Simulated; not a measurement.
# CsSrF3: the cost of one run

Computed with an electronic-structure code (DFT PBEsol, scalar-relativistic, plane waves, PAW, unless a step's input says otherwise).

### 1 Starting point

The structure is tetragonal, space group P4mm (No. 99). The conventional cell has a = 4.763 Å, b = 4.763 Å, c = 29.908 Å, α = 90.00°, β = 90.00°, γ = 90.00°. Sr (site symmetry 4mm) is surrounded by 5 F at 2.38 Å. F (site symmetry 2mm) has 2 Sr at 2.38 Å and 2 Cs at 3.37 Å as nearest neighbours. Cs (site symmetry 4mm) has 12 F at 3.37 Å as nearest neighbours. F (site symmetry 4mm) is surrounded by 2 Sr at 2.38 Å and 4 Cs at 3.37 Å. Sr (site symmetry 4mm) has 6 F at 2.38 Å as nearest neighbours. Around F (site symmetry 2mm) lie 2 Sr at 2.38 Å and 4 Cs at 3.37 Å. Only part of the 12 independent sites is listed.

Coordinates:

```xyz
15
Lattice="4.7632 0.0000 0.0000 0.0000 4.7632 0.0000 0.0000 0.0000 29.9081" Properties=species:S:1:pos:R:3 pbc="T T T"
Sr    2.3816    2.3816    9.0000
F     0.0000    2.3816    9.0000
F     2.3816    0.0000    9.0000
Cs    0.0000    0.0000   11.3816
F     2.3816    2.3816   11.3816
Sr    2.3816    2.3816   13.7632
F     0.0000    2.3816   13.7632
F     2.3816    0.0000   13.7632
Cs    0.0000    0.0000   16.1449
F     2.3816    2.3816   16.1449
Sr    2.3816    2.3816   18.5265
F     0.0000    2.3816   18.5265
F     2.3816    0.0000   18.5265
Cs    0.0000    0.0000   20.9081
F     2.3816    2.3816   20.9081
```

Slab cut from the bulk at the bulk's listed lattice constants, lower half held.

### 2 Relaxing the atoms

input.yaml reads:

```yaml
crystal:
  lattice:
    - [4.76324701, 0.0, 0.0]
    - [0.0, 4.76324701, 0.0]
    - [0.0, 0.0, 29.908117375]
  atoms:
    - { symbol: Sr, position: [0.5, 0.5, 0.300921649] }
    - { symbol: F, position: [0.0, 0.5, 0.300921649] }
    - { symbol: F, position: [0.5, 0.0, 0.300921649] }
    - { symbol: Cs, position: [0.0, 0.0, 0.3805529894] }
    - { symbol: F, position: [0.5, 0.5, 0.3805529894] }
    - { symbol: Sr, position: [0.5, 0.5, 0.4601843298] }
    - { symbol: F, position: [0.0, 0.5, 0.4601843298] }
    - { symbol: F, position: [0.5, 0.0, 0.4601843298] }
    - { symbol: Cs, position: [0.0, 0.0, 0.5398156702] }
    - { symbol: F, position: [0.5, 0.5, 0.5398156702] }
    - { symbol: Sr, position: [0.5, 0.5, 0.6194470106] }
    - { symbol: F, position: [0.0, 0.5, 0.6194470106] }
    - { symbol: F, position: [0.5, 0.0, 0.6194470106] }
    - { symbol: Cs, position: [0.0, 0.0, 0.699078351] }
    - { symbol: F, position: [0.5, 0.5, 0.699078351] }
basis:
  ecutwfc: 600.0
  fft_grid_basis: typed
kpoints:
  mp_grid: { grid: [6, 6, 1] }
hamiltonian:
  xc: pbesol
scf:
  occupations: { method: gaussian, width: 0.05 }
output:
  forces: true
  eigenvalues: true
efield:
  axis: 3
  dipole_correction: true
  ramp_width: 0.04
relax:
  adjacent_minimum: "off"
  f_tol: 0.04
  max_steps: 40
  constraints: [{ sites: [0, 1, 2, 3, 4, 5, 6, 7] }]
```

Command:

```
> dft run input.yaml --threads 2 --pin off --max-ram 4423MiB --backend cpu --events-out ev --progress --plain --runs-dir out
```

What time and memory should one allow on 2 threads of Intel Xeon 6975P-C (Granite Rapids), shared host?

About 1.9 min, with a peak of 1.9 GiB.
